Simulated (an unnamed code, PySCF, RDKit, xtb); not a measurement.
# C6H6FNSi: ranking a sample of isomers

A sample of isomers of C6H6FNSi is drawn. Aim: find which of them has the lowest free energy at 298.15 K, then its properties. The sample is small against all isomers, and the most stable one of this formula need not be in it.

Plan: many cheap relaxations first (GFN2-xTB), then density-functional screening, relaxation at r2SCAN-D4/def2-SVP, vibrations (at GFN2-xTB) and a final energy. The numbers are computed, not measured.

## Step 1: Possible bonding patterns

Isomers were taken from a list of plausible structures; this is a sample, not all of them. That gives 6 candidates.

```csv
label,SMILES,spin
c120,N#C/C=C1/C[SiH2]/C1=C/F,singlet
c352,N#CC1=CC[SiH2]/C1=C\F,singlet
c705,C=C1/C(=C\F)C[Si@@H]1C#N,singlet
c812,C#C[C@@H]1[SiH2][C@@H](F)[C@@H]1C#N,singlet
c867,N#C[C@H](F)C1=C[SiH2]C=C1,singlet
c909,N#CC1=C([SiH3])CC=C1F,singlet
```

Candidates are built by distance geometry, with a force field where one applies, in up to four conformers (letters a to d).

## Step 2: Search with GFN2-xTB

All 8 starts are relaxed the same way. One of them, c867a (taken from a list of plausible isomers, embedded by distance geometry and MMFF94), in full:

Contents of start.xyz:

```xyz
15
c867a
C     -1.479956     3.093390    -1.781812
C     -0.322273     2.819915    -0.922993
C     -0.337616     1.355470    -0.490776
C      0.601281     0.425522    -0.818080
C     -1.223981    -0.458157     0.756482
C     -1.343881     0.863182     0.379751
F      0.831053     3.115991    -1.571770
N     -2.354699     3.383218    -2.480404
Si     0.226261    -1.268505    -0.084415
H     -0.373404     3.436446    -0.065699
H      1.472637     0.601831    -1.499797
H     -0.157557    -2.267392    -1.105868
H      1.270979    -1.669532     0.903240
H     -1.875107    -0.996278     1.402586
H     -2.155143     1.463512     0.821412
```

Started as:

```console
xtb start.xyz --gfn 2 --opt
```

Standard output, cut to the lines that bear on the results:

```text
* xtb version 6.7.1
[...]
          :  # basis functions                  48          :
[...]
          :  # electrons                        46          :
[...]
          :  Hamiltonian                  GFN2-xTB          :
[...]
          :  net charge                          0          :
          :  unpaired electrons                  0          :
[...]
   *** convergence criteria satisfied after 14 iterations ***
[...]
   *** GEOMETRY OPTIMIZATION CONVERGED AFTER 12 ITERATIONS ***
[...]
   *** convergence criteria satisfied after 3 iterations ***
[...]
         ::                     SUMMARY                     ::
         :::::::::::::::::::::::::::::::::::::::::::::::::::::
         :: total energy             -25.177526507443 Eh    ::
         :: gradient norm              0.000155030905 Eh/a0 ::
         :: HOMO-LUMO gap              3.012885246158 eV    ::
         ::.................................................::
         :: SCC energy               -25.557106121100 Eh    ::
         :: -> isotropic ES            0.035382010656 Eh    ::
         :: -> anisotropic ES          0.003308641765 Eh    ::
         :: -> anisotropic XC          0.020221831615 Eh    ::
         :: -> dispersion             -0.012624712039 Eh    ::
         :: repulsion energy           0.379579613657 Eh    ::
         :: add. restraining           0.000000000000 Eh    ::
         :: total charge              -0.000000000000 e     ::
         :::::::::::::::::::::::::::::::::::::::::::::::::::::
[...]
        23        2.0000           -0.3965551             -10.7908 (HOMO)
        24                         -0.2858336              -7.7779 (LUMO)
[...]
          | TOTAL ENERGY              -25.177526507443 Eh   |
          | GRADIENT NORM               0.000155030905 Eh/α |
          | HOMO-LUMO GAP               3.012885246158 eV   |
           -------------------------------------------------
[...]
```

## Step 3: Distinct minima at GFN2-xTB

8 of the 8 relaxations converged. 8 distinct structures remain:

```csv
label,start,SMILES after,spin,energy (kcal/mol)
c909a,drawn,N#CC1=C([SiH3])CC=C1F,singlet,0.0
c352a,drawn,N#CC1=CC[SiH2]/C1=C\F,singlet,8.0
c867a,drawn,N#C[C@H](F)C1=C[SiH2]C=C1,singlet,24.1
c867b,drawn,N#C[C@H](F)C1=C[SiH2]C=C1,singlet,24.6
c867c,drawn,N#C[C@H](F)C1=C[SiH2]C=C1,singlet,25.3
c120a,drawn,N#C/C=C1/C[SiH2]/C1=C/F,singlet,26.5
c705a,drawn,C=C1/C(=C\F)C[Si@@H]1C#N,singlet,40.8
c812a,drawn,C#C[C@@H]1[SiH2][C@@H](F)[C@@H]1C#N,singlet,41.0
```

## Step 4: Screening with a density functional

A choice of the minima (the low ones first, few conformers of a pattern, up to a cap) and the lowest that fell apart get a single point at r2SCAN-D4/def2-SVP on the tight-binding geometry, and one at HF/STO-3G for comparison. The lowest singlets are also tried as triplets at the same geometry (label ending in t). The first, c909a:

Contents of input.yaml:

```yaml
crystal:
  periodic: [false, false, false]
  atoms:
    - {symbol: C, position_ang: [-2.301596, 0.049754, -1.504890]}
    - {symbol: C, position_ang: [-1.242265, 0.235984, -0.602657]}
    - {symbol: C, position_ang: [-0.347580, 1.260920, -0.607568]}
    - {symbol: C, position_ang: [0.601444, 1.049850, 0.531066]}
    - {symbol: C, position_ang: [0.137249, -0.209043, 1.176530]}
    - {symbol: C, position_ang: [-0.928784, -0.657421, 0.501024]}
    - {symbol: F, position_ang: [-1.634146, -1.760474, 0.766187]}
    - {symbol: N, position_ang: [-3.165310, -0.100978, -2.244251]}
    - {symbol: Si, position_ang: [-0.286517, 2.703133, -1.813736]}
    - {symbol: H, position_ang: [-1.536612, 3.453200, -1.714040]}
    - {symbol: H, position_ang: [-0.080099, 2.181368, -3.162963]}
    - {symbol: H, position_ang: [0.849810, 3.527716, -1.395234]}
    - {symbol: H, position_ang: [0.579491, 1.897258, 1.220280]}
    - {symbol: H, position_ang: [1.630013, 0.970445, 0.170990]}
    - {symbol: H, position_ang: [0.596730, -0.658338, 2.035334]}
basis:
  gaussian: {orbitals: def2-SVP}
hamiltonian: {xc: r2scan, dispersion: d4}
scf: {lower_state_search: "off"}
```

Started as:

```console
dft run input.yaml --threads 4 --pin off --max-ram 7830MiB --events-out events.jsonl --progress --plain --runs-dir runs
```

Standard output, cut to the lines that bear on the results:

```text
Warning: RAYON_NUM_THREADS=4 ignored (pool sized by the plan → 4); use --threads N
Functional definition: r2SCAN
  name "r2SCAN"
[...]
1812 factors; their error is unknown
[...]
mean field -18385.51776148 eV, -675.6553155827 hartree, gradient 9.4e-6 eV, S^2 0.000000; 0 other end points of the search recorded, 0 dependent functions left out
reference -18385.51777205 eV, -675.6553159713 hartree; 36, 36 occupied and 124, 124 virtual orbitals, 1812 factors
Total energy: -18385.63712088 eV, -675.6597019597 hartree
Checks for a lower state left out: stability, starts, cluster_reference, orbital_swaps, neighbouring_geometries, increment
```

Wall time 2.6 s (4 threads of Arm Neoverse V1, shared host); peak memory 0.23 GiB.

Relative energies in kcal/mol, each column from its lowest structure that stays in one piece:

```csv
label,SMILES,spin,GFN2-xTB,HF/STO-3G,r2SCAN-D4/def2-SVP
c352a,N#CC1=CC[SiH2]/C1=C\F,singlet,8.0,0.0,0.0
c909a,N#CC1=C([SiH3])CC=C1F,singlet,0.0,4.9,6.2
c867a,N#C[C@H](F)C1=C[SiH2]C=C1,singlet,24.1,17.7,16.4
c867b,N#C[C@H](F)C1=C[SiH2]C=C1,singlet,24.6,17.9,16.6
c120a,N#C/C=C1/C[SiH2]/C1=C/F,singlet,26.5,28.6,21.6
c352at,N#CC1=CC[SiH2]/C1=C\F,triplet,–,–,64.1
c909at,N#CC1=C([SiH3])CC=C1F,triplet,–,–,65.7
c867at,N#C[C@H](F)C1=C[SiH2]C=C1,triplet,–,–,76.3
```

Measured from c352a, GFN2-xTB misplaces c909a by 14 kcal/mol against r2SCAN-D4/def2-SVP, so minima dropped on its energies alone could hide the lowest isomer.

## Step 5: Relaxing the best candidates

3 candidates are relaxed at r2SCAN-D4/def2-SVP (chosen among the lowest in one piece). The first, c352a:

Contents of input.yaml:

```yaml
basis:
  gaussian:
    orbitals: def2-SVP
crystal:
  periodic: [false, false, false]
  atoms:
    - {symbol: C, position_ang: [-0.701007, 3.225362, 0.269635]}
    - {symbol: C, position_ang: [-0.417126, 1.967860, -0.302995]}
    - {symbol: C, position_ang: [0.457275, 1.808624, -1.311459]}
    - {symbol: C, position_ang: [0.687761, 0.436490, -1.845734]}
    - {symbol: C, position_ang: [-1.079326, 0.761149, 0.189706]}
    - {symbol: C, position_ang: [-1.959503, 0.774312, 1.182089]}
    - {symbol: F, position_ang: [-2.542903, -0.361919, 1.601642]}
    - {symbol: N, position_ang: [-0.935557, 4.245181, 0.739385]}
    - {symbol: Si, position_ang: [-0.453515, -0.712154, -0.820222]}
    - {symbol: H, position_ang: [0.992214, 2.644458, -1.739371]}
    - {symbol: H, position_ang: [1.746837, 0.187348, -1.757148]}
    - {symbol: H, position_ang: [0.471986, 0.423521, -2.915691]}
    - {symbol: H, position_ang: [0.286747, -1.671978, -0.003507]}
    - {symbol: H, position_ang: [-1.512298, -1.325545, -1.619733]}
    - {symbol: H, position_ang: [-2.297841, 1.635632, 1.743756]}
magnetization:
  spin_polarized: false
  initial_magnetization: 0
hamiltonian:
  xc: r2scan
  dispersion: d4
scf:
  lower_state_search: "off"
relax:
  f_tol: 0.006
```

Started as:

```console
dft run input.yaml --threads 4 --pin off --max-ram 7830MiB --events-out events.jsonl --progress --plain --runs-dir runs
```

Standard output, cut to the lines that bear on the results:

```text
Warning: RAYON_NUM_THREADS=4 ignored (pool sized by the plan → 4); use --threads N
[...]
[... 2 set-up lines as earlier in the session ...]
[...]
1812 factors; their error is unknown
[...]
mean field -18385.78506944 eV, -675.6651389691 hartree, gradient 4.1e-6 eV, S^2 0.000000; 0 other end points of the search recorded, 0 dependent functions left out
[...]
reference -18385.78507983 eV, -675.6651393511 hartree; 36, 36 occupied and 124, 124 virtual orbitals, 1812 factors
[...]
Atom 11 at     0.476866     0.390564    -2.947638 Å, force    -0.000808     0.000698    -0.000457 eV/Å
Atom 12 at     0.284476    -1.696898    -0.007858 Å, force    -0.000160     0.000342     0.000438 eV/Å
Atom 13 at    -1.508488    -1.358244    -1.615453 Å, force     0.000222    -0.000545     0.000041 eV/Å
Atom 14 at    -2.325942     1.641604     1.768204 Å, force     0.000241    -0.000240    -0.000718 eV/Å
Dipole moment:     0.319186    -0.545382    -0.467258 e Å
Checks for a lower state left out: stability, starts, cluster_reference, orbital_swaps, neighbouring_geometries, increment
```

Run time: 22 s. Hardware: 4 threads of Arm Neoverse V1, shared host; peak memory 0.23 GiB.

Energy change by step (eV): 0.0000, -0.0974, -0.1043, -0.1047, -0.1053, -0.1057, -0.1057.

After the run. Bond lengths: C1–C2 1.430 Å, C2–C3 1.364 Å, C3–C4 1.502 Å, C2–C5 1.473 Å, C5–C6 1.341 Å, C6–F7 1.336 Å, C1–N8 1.166 Å, C4–Si9 1.910 Å, C5–Si9 1.884 Å, C3–H10 1.095 Å, C4–H11 1.106 Å, C4–H12 1.106 Å, Si9–H13 1.491 Å, Si9–H14 1.491 Å, C6–H15 1.097 Å. Some angles: C1–C2–C3 122.4°, C1–C2–C5 120.4°, C3–C2–C5 117.3°, C2–C1–N8 177.2°, C2–C3–C4 118.5°, C3–C4–Si9 104.4°, C2–C5–C6 124.0°, C2–C5–Si9 106.8°, C6–C5–Si9 129.2°, C5–C6–F7 120.8°.

## Step 6: After refinement

```csv
label,spin,r2SCAN-D4/def2-SVP (kcal/mol),"r2SCAN-D4/def2-SVP, relaxed (kcal/mol)",time
c352a,singlet,0.0,0.0,22 s
c909a,singlet,6.2,6.2,19 s
c867a,singlet,16.4,15.3,34 s
```

c352a: Bond lengths: C1–C2 1.430 Å, C2–C3 1.364 Å, C3–C4 1.502 Å, C2–C5 1.473 Å, C5–C6 1.341 Å, C6–F7 1.336 Å, C1–N8 1.166 Å, C4–Si9 1.910 Å, C5–Si9 1.884 Å, C3–H10 1.095 Å, C4–H11 1.106 Å, C4–H12 1.106 Å, Si9–H13 1.491 Å, Si9–H14 1.491 Å, C6–H15 1.097 Å. Some angles: C1–C2–C3 122.4°, C1–C2–C5 120.4°, C3–C2–C5 117.3°, C2–C1–N8 177.2°, C2–C3–C4 118.5°, C3–C4–Si9 104.4°, C2–C5–C6 124.0°, C2–C5–Si9 106.8°, C6–C5–Si9 129.2°, C5–C6–F7 120.8°.

c909a: Bond lengths: C1–C2 1.422 Å, C2–C3 1.374 Å, C3–C4 1.509 Å, C4–C5 1.493 Å, C2–C6 1.466 Å, C5–C6 1.351 Å, C6–F7 1.324 Å, C1–N8 1.166 Å, C3–Si9 1.876 Å, Si9–H10 1.492 Å, Si9–H11 1.492 Å, Si9–H12 1.493 Å, C4–H13 1.108 Å, C4–H14 1.108 Å, C5–H15 1.090 Å. Some angles: C1–C2–C3 126.9°, C1–C2–C6 124.0°, C3–C2–C6 109.1°, C2–C1–N8 179.6°, C2–C3–C4 106.8°, C2–C3–Si9 127.2°, C4–C3–Si9 125.9°, C3–C4–C5 106.0°, C4–C5–C6 107.3°, C2–C6–C5 110.8°.

c867a: Bond lengths: C1–C2 1.474 Å, C2–C3 1.512 Å, C3–C4 1.354 Å, C3–C6 1.484 Å, C5–C6 1.354 Å, C2–F7 1.374 Å, C1–N8 1.162 Å, C4–Si9 1.875 Å, C5–Si9 1.877 Å, C2–H10 1.109 Å, C4–H11 1.092 Å, Si9–H12 1.494 Å, Si9–H13 1.494 Å, C5–H14 1.093 Å, C6–H15 1.098 Å. Some angles: C1–C2–C3 111.0°, C1–C2–F7 109.4°, C3–C2–F7 111.2°, C2–C1–N8 179.3°, C2–C3–C4 123.3°, C2–C3–C6 119.0°, C4–C3–C6 117.7°, C3–C4–Si9 106.2°, C3–C6–C5 116.4°, C6–C5–Si9 106.9°.

## Step 7: Vibrations and thermal terms

The lowest few in one piece go on as finalists. In this search the thermal terms come from GFN2-xTB at its own nearest minimum. The first, c352a:

Contents of start.xyz:

```xyz
15
c352a
C     -0.693975     3.253928     0.271786
C     -0.413489     1.975155    -0.304001
C      0.473960     1.814156    -1.327622
C      0.702554     0.431036    -1.865999
C     -1.087803     0.767183     0.200559
C     -1.980828     0.768607     1.200742
F     -2.554083    -0.367426     1.607388
N     -0.958841     4.271269     0.776206
Si    -0.445412    -0.680607    -0.819000
H      1.005643     2.676690    -1.743997
H      1.769105     0.151327    -1.782963
H      0.476866     0.390564    -2.947638
H      0.284476    -1.696898    -0.007858
H     -1.508488    -1.358244    -1.615453
H     -2.325942     1.641604     1.768204
```

Started as:

```console
xtb start.xyz --gfn 2 --ohess tight
```

Standard output, cut to the lines that bear on the results:

```text
[...]
         ::                     SUMMARY                     ::
         :::::::::::::::::::::::::::::::::::::::::::::::::::::
         :: total energy             -25.203192928391 Eh    ::
         :: gradient norm              0.000112799757 Eh/a0 ::
         :: HOMO-LUMO gap              3.171479975148 eV    ::
         ::.................................................::
         :: SCC energy               -25.588277492896 Eh    ::
         :: -> isotropic ES            0.033851408962 Eh    ::
         :: -> anisotropic ES          0.002725604142 Eh    ::
         :: -> anisotropic XC          0.019498639882 Eh    ::
         :: -> dispersion             -0.012746895414 Eh    ::
         :: repulsion energy           0.385084564504 Eh    ::
         :: add. restraining           0.000000000000 Eh    ::
         :: total charge               0.000000000000 e     ::
         :::::::::::::::::::::::::::::::::::::::::::::::::::::
[...]
          | TOTAL ENERGY              -25.203192928395 Eh   |
          | TOTAL ENTHALPY            -25.095009892633 Eh   |
          | TOTAL FREE ENERGY         -25.140098663012 Eh   |
          | GRADIENT NORM               0.000112685458 Eh/α |
[...]
```

## Step 8: Zero-point energy and free-energy terms

As xtb prints them, at 298.15 K, with its own treatment of low modes:

```csv
label,SMILES,spin,lowest mode (cm⁻¹),zero-point (kcal/mol),G − E (kcal/mol)
c352a,N#CC1=CC[SiH2]/C1=C\F,singlet,54,61.3,39.6
c909a,N#CC1=C([SiH3])CC=C1F,singlet,29i,59.7,38.4
c867a,N#C[C@H](F)C1=C[SiH2]C=C1,singlet,34,61.1,39.5
```

c909a keeps an imaginary mode, a small one that points to a nearly free motion; the harmonic terms are rough for it.

## Step 9: Energies at the top level

Each finalist gets a single point at CCSD(T)/def2-SVP + MP2/def2-TZVPP - MP2/def2-SVP.

c352a, CCSD(T)/def2-SVP:

Contents of input.yaml:

```yaml
crystal:
  periodic: [false, false, false]
  atoms:
    - {symbol: C, position_ang: [-0.693975, 3.253928, 0.271786]}
    - {symbol: C, position_ang: [-0.413489, 1.975155, -0.304001]}
    - {symbol: C, position_ang: [0.473960, 1.814156, -1.327622]}
    - {symbol: C, position_ang: [0.702554, 0.431036, -1.865999]}
    - {symbol: C, position_ang: [-1.087803, 0.767183, 0.200559]}
    - {symbol: C, position_ang: [-1.980828, 0.768607, 1.200742]}
    - {symbol: F, position_ang: [-2.554083, -0.367426, 1.607388]}
    - {symbol: "N", position_ang: [-0.958841, 4.271269, 0.776206]}
    - {symbol: Si, position_ang: [-0.445412, -0.680607, -0.819000]}
    - {symbol: H, position_ang: [1.005643, 2.676690, -1.743997]}
    - {symbol: H, position_ang: [1.769105, 0.151327, -1.782963]}
    - {symbol: H, position_ang: [0.476866, 0.390564, -2.947638]}
    - {symbol: H, position_ang: [0.284476, -1.696898, -0.007858]}
    - {symbol: H, position_ang: [-1.508488, -1.358244, -1.615453]}
    - {symbol: H, position_ang: [-2.325942, 1.641604, 1.768204]}
basis:
  gaussian:
    orbitals: def2-SVP
correlation:
  method: ccsd_t
  frozen_orbitals: {C: 1, H: 0, F: 1, "N": 1, Si: 5}
```

Started as:

```console
dft run input.yaml --threads 4 --pin off --max-ram 7830MiB --events-out events.jsonl --progress --plain --runs-dir runs
```

Standard output, cut to the lines that bear on the results:

```text
Warning: RAYON_NUM_THREADS=4 ignored (pool sized by the plan → 4); use --threads N
Functional definition: HF
  name "HF"
[...]
1624 factors; integrals over basis functions are off by at most 1.3e-3 eV
[...]
mean field -18315.73800628 eV, -673.0909568776 hartree, gradient 1.5e-6 eV, S^2 0.000000; 0 other end points of the search recorded, 0 dependent functions left out; unrestricted orbitals would lower it
13 core orbitals not correlated: weight in the atoms' cores, before any rotation towards them, 1.000 or more for the frozen orbitals, at most 0.000 for the correlated occupied ones
reference -18315.73800628 eV, -673.0909568776 hartree; 23, 23 occupied and 124, 124 virtual orbitals, 1624 factors
second order -32.86729726 eV of doubles, -0.00000000 eV of singles
cycle   1  -33.07357054 eV  change   -2.1e-1 eV  update   1.5e-1
[...]
cycle  10  -34.33654761 eV  change   -1.2e-5 eV  update   3.9e-5
perturbative correction -1.37279449 eV, -0.0504492672 hartree
Total energy: -18351.44734838 eV, -674.4032509952 hartree
```

Run time: 65 s. Hardware: 4 threads of Arm Neoverse V1, shared host; peak memory 1.7 GiB.

## Step 10: c352a at MP2/def2-TZVPP

input.yaml: that of step 9 with these lines changed.

```diff
@@ -20,5 +20,5 @@
   gaussian:
-    orbitals: def2-SVP
+    orbitals: def2-TZVPP
 correlation:
-  method: ccsd_t
+  method: mp2
   frozen_orbitals: {C: 1, H: 0, F: 1, "N": 1, Si: 5}
```

Started as:

```console
dft run input.yaml --threads 4 --pin off --max-ram 7830MiB --events-out events.jsonl --progress --plain --runs-dir runs
```

Standard output, cut to the lines that bear on the results:

```text
Warning: RAYON_NUM_THREADS=4 ignored (pool sized by the plan → 4); use --threads N
[... 2 set-up lines as earlier in the session ...]
[...]
2280 factors; integrals over basis functions are off by at most 1.0e-3 eV
[...]
mean field -18330.59643572 eV, -673.6369940882 hartree, gradient 1.5e-6 eV, S^2 0.000000; 0 other end points of the search recorded, 0 dependent functions left out; unrestricted orbitals would lower it
13 core orbitals not correlated: weight in the atoms' cores, before any rotation towards them, 1.000 or more for the frozen orbitals, at most 0.000 for the correlated occupied ones
reference -18330.59643572 eV, -673.6369940882 hartree; 23, 23 occupied and 338, 338 virtual orbitals, 2280 factors
second order -40.56065044 eV of doubles, -0.00000000 eV of singles
Total energy: -18371.15708616 eV, -675.1275704988 hartree
```

Run time: 20 s. Hardware: 4 threads of Arm Neoverse V1, shared host; peak memory 1.5 GiB.

## Step 11: c909a at CCSD(T)/def2-SVP

Contents of input.yaml:

```yaml
crystal:
  periodic: [false, false, false]
  atoms:
    - {symbol: C, position_ang: [-2.321096, 0.028096, -1.503266]}
    - {symbol: C, position_ang: [-1.243314, 0.230508, -0.598718]}
    - {symbol: C, position_ang: [-0.343027, 1.268011, -0.608431]}
    - {symbol: C, position_ang: [0.601931, 1.037081, 0.544550]}
    - {symbol: C, position_ang: [0.148335, -0.225574, 1.200656]}
    - {symbol: C, position_ang: [-0.926066, -0.670908, 0.513619]}
    - {symbol: F, position_ang: [-1.646395, -1.756754, 0.746505]}
    - {symbol: N, position_ang: [-3.202830, -0.131675, -2.249178]}
    - {symbol: Si, position_ang: [-0.281245, 2.705558, -1.812031]}
    - {symbol: H, position_ang: [-1.546551, 3.493785, -1.750102]}
    - {symbol: H, position_ang: [-0.081321, 2.212223, -3.205879]}
    - {symbol: H, position_ang: [0.868601, 3.571176, -1.416805]}
    - {symbol: H, position_ang: [0.592335, 1.901978, 1.237653]}
    - {symbol: H, position_ang: [1.648794, 0.975350, 0.185628]}
    - {symbol: H, position_ang: [0.603674, -0.695480, 2.071872]}
basis:
  gaussian: {orbitals: def2-SVP}
correlation: {method: ccsd_t, frozen_orbitals: {C: 1, H: 0, F: 1, "N": 1, Si: 5}}
```

Started as:

```console
dft run input.yaml --threads 4 --pin off --max-ram 7830MiB --events-out events.jsonl --progress --plain --runs-dir runs
```

Standard output, cut to the lines that bear on the results:

```text
Warning: RAYON_NUM_THREADS=4 ignored (pool sized by the plan → 4); use --threads N
[... 2 set-up lines as earlier in the session ...]
[...]
1624 factors; integrals over basis functions are off by at most 1.5e-3 eV
[...]
mean field -18315.41829261 eV, -673.0792076172 hartree, gradient 1.2e-6 eV, S^2 0.000000; 0 other end points of the search recorded, 0 dependent functions left out; unrestricted orbitals would lower it
13 core orbitals not correlated: weight in the atoms' cores, before any rotation towards them, 1.000 or more for the frozen orbitals, at most 0.000 for the correlated occupied ones
reference -18315.41829261 eV, -673.0792076172 hartree; 23, 23 occupied and 124, 124 virtual orbitals, 1624 factors
second order -32.99164076 eV of doubles, -0.00000000 eV of singles
cycle   1  -33.12403199 eV  change   -1.3e-1 eV  update   1.5e-1
[...]
cycle  10  -34.39424531 eV  change    2.8e-5 eV  update   2.5e-5
perturbative correction -1.38482647 eV, -0.0508914340 hartree
Total energy: -18351.19736439 eV, -674.3940642530 hartree
```

It took 63 s on 4 threads of Arm Neoverse V1, shared host; peak memory 1.7 GiB.

For c352a, c909a, c867a the log finds that unrestricted Hartree-Fock orbitals lie lower, a sign to watch the closed-shell reference there.

(Continued in part 2 of 2.)
